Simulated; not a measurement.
**Ca3Sn2N: from a guess to a relaxed structure**

Aim: relax a trial structure of Ca3Sn2N and see where it ends.

Method: DFT PBE, scalar-relativistic, plane waves, PAW.

1 further run of the same task is left out (for a known fault of the program).

### Step 1. Starting point

The structure is hexagonal, space group P6/mmm (No. 191). Conventional cell: a = 6.554 Å, b = 6.554 Å, c = 3.598 Å, α = 90.00°, β = 90.00°, γ = 120.00°. Ca (site symmetry mmm) is surrounded by 4 Sn at 2.61 Å and 6 Ca at 3.28 to 3.60 Å and 4 N at 3.74 Å. Sn (site symmetry -6m2) is surrounded by 6 Ca at 2.61 Å and 5 Sn at 3.60 to 3.78 Å and 3 N at 3.78 Å. N (site symmetry 6/mmm) has 2 N at 3.60 Å and 12 Ca at 3.74 Å and 6 Sn at 3.78 Å in its first shell of neighbours.

As a file:

```xyz
6
Lattice="6.5535 0.0000 0.0000 -3.2768 5.6755 0.0000 0.0000 0.0000 3.5976" Properties=species:S:1:pos:R:3 pbc="T T T"
Ca    3.2768    0.0000    1.7988
Ca    1.6384    2.8378    1.7988
Ca   -1.6384    2.8378    1.7988
Sn    0.0000    3.7837    0.0000
Sn    3.2768    1.8918    0.0000
N     0.0000    0.0000    0.0000
```

The cell is invented: species swapped into a database cell of DyB2Ru3 (P6/mmm, No. 191), with N on the Dy sites, Sn on the B sites and Ca on the Ru sites. Its size is a rough estimate.

### Step 2. A first look at the guess

input.yaml reads:

```yaml
crystal:
  lattice:
    - [6.55350833, 0.0, 0.0]
    - [-3.27675417, 5.6755047, 0.0]
    - [0.0, 0.0, 3.59755932]
  atoms:
    - { symbol: Ca, position: [0.5, 0.0, 0.5] }
    - { symbol: Ca, position: [0.5, 0.5, 0.5] }
    - { symbol: Ca, position: [0.0, 0.5, 0.5] }
    - { symbol: Sn, position: [0.33333333, 0.66666667, 0.0] }
    - { symbol: Sn, position: [0.66666667, 0.33333333, 0.0] }
    - { symbol: "N", position: [0.0, 0.0, 0.0] }
basis:
  ecutwfc: 420
kpoints:
  mp_grid: { grid: [3, 3, 6] }
hamiltonian:
  xc: pbe
scf:
  occupations: { method: gaussian, width: 0.1 }
  lower_state_search: "off"
output:
  forces: true
  stress: true
  eigenvalues: true
```

Started as:

```bash
$ dft run input.yaml --threads 1 --pin off --max-ram 2560MiB --backend cpu --events-out ev --progress --plain --runs-dir out
```

The log of the run, shortened:

```text
Warning: RAYON_NUM_THREADS=1 ignored (pool sized by the plan → 1); use --threads N
[...]
Pseudopotentials: kind: paw
Pseudopotential: Ca, paw, valence charge 10, recommended cutoff 420 eV (normal), Ca.paw
Pseudopotential: Sn, paw, valence charge 14, recommended cutoff 420 eV (normal), Sn.paw
Pseudopotential: N, paw, valence charge 5, recommended cutoff 420 eV (normal), N.paw
Functional definition: PBE
[...]
Crystal: 6 atoms, lattice volume = 133.809 Å³
Basis set: ecut = 420 eV, 2605 PW (Γ), exchange–correlation on 90×90×50 points (8 copies of the dense FFT grid, shifted against one another)
Bands: 38, of which v1, the nominal top of the filled ones, is band 32 counted from 1 (31 counted from 0)
Symmetry: 24 space group operations
[...]
SCF converged after 8 iterations
Free energy (F): -17871.019654 eV
[...]
E sigma→0 (E₀):  -17871.004878 eV
Entropy (-TS):   -0.029551 eV (-4.925 meV/atom)
Fermi energy:    9.014929 eV
[...]
--- Forces (eV/Å), atoms counted from 1 ---
  atom   1  Ca     0.00000000     0.00000000     0.00000000
  atom   2  Ca     0.00000000     0.00000000     0.00000000
  atom   3  Ca     0.00000000     0.00000000     0.00000000
  atom   4  Sn     0.00000000    -0.00000000     0.00000000
  atom   5  Sn    -0.00000000     0.00000000     0.00000000
  atom   6  N      0.00000000    -0.00000000     0.00000000
[...]
--- Stress (GPa, compression-positive) ---
       27.230144       0.000000       0.000000
        0.000000      27.230144       0.000000
        0.000000       0.000000      50.541556
  P = ⅓ Tr σ = 35.0006 GPa (350.006 kbar)
--- Band table (eV; the first three rows and the last of 12) ---
[...]
```

Wall time 4.3 s (1 thread of Arm Neoverse V1, shared host); peak memory 0.38 GiB.

The probe gives pressure 35.0 GPa, largest force 0.00 eV/Å, gap on this mesh none (metal). A guess like this is first relaxed loosely on the coarse mesh.

(Part 1 of 3 ends here.)
